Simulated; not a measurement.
# Cl3HSn: molecular dynamics, part 2 of 2

Aim: follow the molecule's vibrations and see whether its bonds hold. The start is relaxed first. Runs: 100 steps of 1 fs under a Nosé-Hoover thermostat, set from 3000 K to 6000 K by a schedule; 100 steps of 1 fs under a Nosé-Hoover thermostat at 1000 K; 100 steps of 0.5 fs at constant energy (fourth-order Milne integrator), with velocities drawn for 500 K. SMILES of the start: [Cl][SnH]([Cl])[Cl].

RKS LDA/def2-SVP. The steps go on from the part before.

## Step 11: Run 3

100 steps of 0.5 fs at constant energy (fourth-order milne integrator), with velocities drawn for 500 K, starting from the last frame of an earlier run, with new velocities.

Contents of input.yaml:

```yaml
crystal:
  periodic: [false, false, false]
  atoms:
    - { symbol: Sn, position_ang: [0.036245, 0.041768, 0.013483] }
    - { symbol: Cl, position_ang: [-0.118098, -0.055632, 2.348193] }
    - { symbol: Cl, position_ang: [2.032169, -0.120714, -0.878178] }
    - { symbol: H, position_ang: [-0.878789, 1.45674, -0.486016] }
    - { symbol: Cl, position_ang: [-0.931226, -1.869276, -0.73718] }
basis:
  gaussian: { orbitals: def2-SVP }
hamiltonian:
  xc: lda
md:
  timestep: 0.5
  n_steps: 100
  ensemble: nve_milne
  temperature: 500.0
  initial_velocities: maxwell_boltzmann
  seed: 270924
```

On the command line:

```bash
dft run input.yaml --threads 2 --pin off --max-ram 3072MiB --backend cpu --events-out ev --progress --plain --runs-dir out
```

Log, shortened:

```text
Warning: RAYON_NUM_THREADS=2 ignored (pool sized by the plan → 2); use --threads N
[...]
Functional definition: SPW92
[...]
934 factors; their error is unknown
[...]
mean field -43275.88413432 eV, -1590.3594084884 hartree, gradient 5.8e-5 eV, S^2 0.000000; 0 other end points of the search recorded, 0 dependent functions left out
[...]
reference -43275.88416712 eV, -1590.3594096937 hartree; 37, 37 occupied and 48, 48 virtual orbitals, 934 factors
md step     0: t =     0.00 fs  T =   500.0 K  F+E_penalty+E_count = -43275.88413432 eV  E_kin = 0.193890 eV  conserved = -43275.69024432 eV  (23 SCF iters)
[...]
md step    12: t =     6.00 fs  T =   466.0 K  F+E_penalty+E_count = -43275.87092165 eV  E_kin = 0.180689 eV  conserved = -43275.69023296 eV  (25 SCF iters)
[...]
md step    24: t =    12.00 fs  T =   456.6 K  F+E_penalty+E_count = -43275.86729405 eV  E_kin = 0.177060 eV  conserved = -43275.69023404 eV  (25 SCF iters)
[...]
md step    36: t =    18.00 fs  T =   591.5 K  F+E_penalty+E_count = -43275.91960890 eV  E_kin = 0.229376 eV  conserved = -43275.69023313 eV  (25 SCF iters)
[...]
md step    48: t =    24.00 fs  T =   794.8 K  F+E_penalty+E_count = -43275.99845283 eV  E_kin = 0.308220 eV  conserved = -43275.69023300 eV  (24 SCF iters)
md step    49: t =    24.50 fs  T =   804.2 K  F+E_penalty+E_count = -43276.00207717 eV  E_kin = 0.311844 eV  conserved = -43275.69023355 eV  (24 SCF iters)
md step    50: t =    25.00 fs  T =   810.0 K  F+E_penalty+E_count = -43276.00433415 eV  E_kin = 0.314100 eV  conserved = -43275.69023378 eV  (24 SCF iters)
```

## Step 12: More of the same log: dynamics from the last frame of an earlier run

Output, continued, shortened:

```text
md step    51: t =    25.50 fs  T =   812.7 K  F+E_penalty+E_count = -43276.00537841 eV  E_kin = 0.315145 eV  conserved = -43275.69023328 eV  (24 SCF iters)
[...]
md step    63: t =    31.50 fs  T =   824.4 K  F+E_penalty+E_count = -43276.00991148 eV  E_kin = 0.319678 eV  conserved = -43275.69023344 eV  (25 SCF iters)
[...]
md step    75: t =    37.50 fs  T =   633.9 K  F+E_penalty+E_count = -43275.93606437 eV  E_kin = 0.245831 eV  conserved = -43275.69023383 eV  (25 SCF iters)
[...]
md step    87: t =    43.50 fs  T =   496.1 K  F+E_penalty+E_count = -43275.88262689 eV  E_kin = 0.192392 eV  conserved = -43275.69023467 eV  (26 SCF iters)
[...]
md step    99: t =    49.50 fs  T =   451.7 K  F+E_penalty+E_count = -43275.86541286 eV  E_kin = 0.175178 eV  conserved = -43275.69023454 eV  (25 SCF iters)
[...]
md step   100: t =    50.00 fs  T =   454.8 K  F+E_penalty+E_count = -43275.86657794 eV  E_kin = 0.176344 eV  conserved = -43275.69023443 eV  (25 SCF iters)
Total energy: -43275.86661098 eV, -1590.3587645177 hartree
Atom 0 at    -0.044071     0.051174     0.021638 Å, force     1.073644    -1.209777    -0.449122 eV/Å
Atom 1 at     0.034300     0.003088     2.368198 Å, force     0.009390    -0.153916    -0.394744 eV/Å
Atom 2 at     2.262446    -0.088110    -0.822307 Å, force    -1.519314     0.155950     0.555608 eV/Å
Atom 3 at    -0.792149     1.558912    -0.291369 Å, force    -0.058361    -0.097213    -0.266247 eV/Å
Atom 4 at    -1.047413    -1.995002    -0.845897 Å, force     0.494642     1.304955     0.554505 eV/Å
Dipole moment:    -0.295688     0.401387    -0.091646 e Å
```

It took 42 s on 2 threads of Intel Xeon 6975P-C (Granite Rapids), shared host; peak memory 0.14 GiB.

## Step 13: Frames and traces

One step in 8; energies are changes from step 0:

| time (fs) | T (K) | potential energy change (meV/atom) | total energy change (meV/atom) |
| --- | --- | --- | --- |
| 0.0 | 500 | 0.0 | 0.00 |
| 4.0 | 453 | 3.6 | 0.00 |
| 8.0 | 450 | 3.9 | 0.00 |
| 12.0 | 457 | 3.4 | 0.00 |
| 16.0 | 563 | -4.9 | 0.00 |
| 20.0 | 644 | -11.2 | 0.00 |
| 24.0 | 795 | -22.9 | 0.00 |
| 28.0 | 810 | -24.0 | 0.00 |
| 32.0 | 819 | -24.7 | 0.00 |
| 36.0 | 680 | -13.9 | 0.00 |
| 40.0 | 593 | -7.2 | 0.00 |
| 44.0 | 477 | 1.8 | 0.00 |
| 48.0 | 434 | 5.1 | 0.00 |
| 50.0 | 455 | 3.5 | 0.00 |

time (fs), T (K) and a bar:
```
      0.0        500 #####
      2.0        454 ##
      4.5        457 ##
      6.5        465 ##
      8.5        443 #
     11.0        435 
     13.0        488 ####
     15.0        545 #########
     17.5        584 ###########
     19.5        628 ###############
     21.5        705 #####################
     24.0        795 ############################
     26.0        813 #############################
     28.5        812 #############################
     30.5        826 ##############################
     32.5        809 #############################
     35.0        719 ######################
     37.0        647 ################
     39.0        607 #############
     41.5        564 ##########
     43.5        496 #####
     45.5        434 
     48.0        434 
     50.0        455 ##
```

## Step 14: Snapshots as a file

Extended XYZ, with forces in eV/Å:

```xyz
5
time_fs=6.0 T=466 dE=0.0132
Sn    0.026    0.032    0.018   -1.659    1.501    0.894
Cl   -0.103   -0.049    2.331    0.185    0.050    0.086
Cl    2.040   -0.120   -0.872    2.203    0.029   -0.637
H    -0.882    1.344   -0.624    0.167    0.042    0.175
Cl   -0.920   -1.840   -0.737   -0.896   -1.622   -0.518
5
time_fs=12.5 T=472 dE=0.0110
Sn    0.010    0.026    0.026   -0.158    1.329    0.377
Cl   -0.086   -0.041    2.313    0.121    0.065    0.471
Cl    2.073   -0.119   -0.873    1.310    0.074   -0.223
H    -0.839    1.259   -0.723   -0.196    0.601    0.021
Cl   -0.917   -1.826   -0.743   -1.077   -2.070   -0.646
5
time_fs=19.0 T=613 dE=-0.0439
Sn   -0.007    0.024    0.035    0.299    1.925   -1.009
Cl   -0.066   -0.032    2.301    0.070    0.048    0.834
Cl    2.120   -0.117   -0.875    0.274    0.113    0.187
H    -0.834    1.352   -0.778    0.305   -0.312    0.538
Cl   -0.926   -1.835   -0.755   -0.949   -1.774   -0.550
5
time_fs=25.0 T=810 dE=-0.1202
Sn   -0.022    0.029    0.040    1.220    0.673   -1.236
Cl   -0.048   -0.024    2.298    0.053   -0.009    0.990
Cl    2.167   -0.114   -0.876   -0.512    0.124    0.460
H    -0.754    1.379   -0.672   -0.143    0.249    0.075
Cl   -0.944   -1.861   -0.773   -0.618   -1.037   -0.289
5
time_fs=31.0 T=827 dE=-0.1267
Sn   -0.034    0.035    0.042    1.462   -0.056   -1.451
Cl   -0.029   -0.015    2.305    0.049   -0.085    0.922
Cl    2.210   -0.110   -0.873   -1.064    0.132    0.602
H    -0.711    1.474   -0.529   -0.201    0.185   -0.083
Cl   -0.968   -1.897   -0.793   -0.245   -0.177    0.009
5
time_fs=37.5 T=634 dE=-0.0519
Sn   -0.042    0.042    0.039    1.141    0.102   -1.516
Cl   -0.008   -0.007    2.322    0.043   -0.146    0.590
Cl    2.244   -0.104   -0.863   -1.411    0.145    0.647
H    -0.725    1.610   -0.397    0.137   -0.674    0.005
Cl   -0.997   -1.939   -0.815    0.090    0.573    0.274
5
time_fs=44.0 T=477 dE=0.0088
Sn   -0.045    0.049    0.031    1.503   -1.420   -0.803
Cl    0.014   -0.001    2.345    0.036   -0.182    0.091
Cl    2.262   -0.097   -0.845   -1.561    0.152    0.628
H    -0.715    1.549   -0.282   -0.326    0.373   -0.379
Cl   -1.025   -1.974   -0.833    0.347    1.077    0.464
5
time_fs=50.0 T=455 dE=0.0176
Sn   -0.044    0.051    0.022    1.074   -1.210   -0.449
Cl    0.034    0.003    2.368    0.009   -0.154   -0.395
Cl    2.262   -0.088   -0.822   -1.519    0.156    0.556
H    -0.792    1.559   -0.291   -0.058   -0.097   -0.266
Cl   -1.047   -1.995   -0.846    0.495    1.305    0.554
```

On run 3: The temperature starts at 500 K and averages 643 K in the second half, where it ranges from 424 to 827 K; the start was no minimum (force components up to 2.6 eV/Å), and the potential energy that it sheds (11 meV/atom) turns into motion, which in so few atoms is no thermal temperature. The total energy strays from its start by at most 0.00 meV/atom, under 0.1 % of the mean kinetic energy, so a step of 0.5 fs is short enough over this time. The bonding pattern survives the run.

## Step 15: What came out

The summary covers parts 1 to 2.

```
                                     quantity                                     value
                      relaxation of the start                   3 moves, 0.184 eV lower
                                run 1: length                         100 steps of 1 fs
      run 1: temperature, first and last step                           3000 and 6649 K
              run 1: temperature, second half          mean 4098 K, from 2763 to 6649 K
         run 1: potential energy, second half  +392 meV/atom from this run's first step
run 1: largest change of the conserved energy                             1.23 meV/atom
                run 1: bonds formed or broken                                         0
                                run 2: length                         100 steps of 1 fs
      run 2: temperature, first and last step                            1000 and 617 K
              run 2: temperature, second half             mean 488 K, from 207 to 915 K
         run 2: potential energy, second half   +50 meV/atom from this run's first step
run 2: largest change of the conserved energy                             0.15 meV/atom
                run 2: bonds formed or broken                                         0
                                run 3: length                       100 steps of 0.5 fs
      run 3: temperature, first and last step                             500 and 455 K
              run 3: temperature, second half             mean 643 K, from 424 to 827 K
         run 3: potential energy, second half   -11 meV/atom from this run's first step
    run 3: largest change of the total energy                             0.00 meV/atom
                run 3: bonds formed or broken                                         0
```

In words: Mean temperatures of the second halves: 4098 K, 488 K, 643 K. No bond formed or broke in any run. Averages from a run of 50 fs with 5 atoms are rough. The nuclei move classically, without zero-point motion, which matters most for hydrogen.
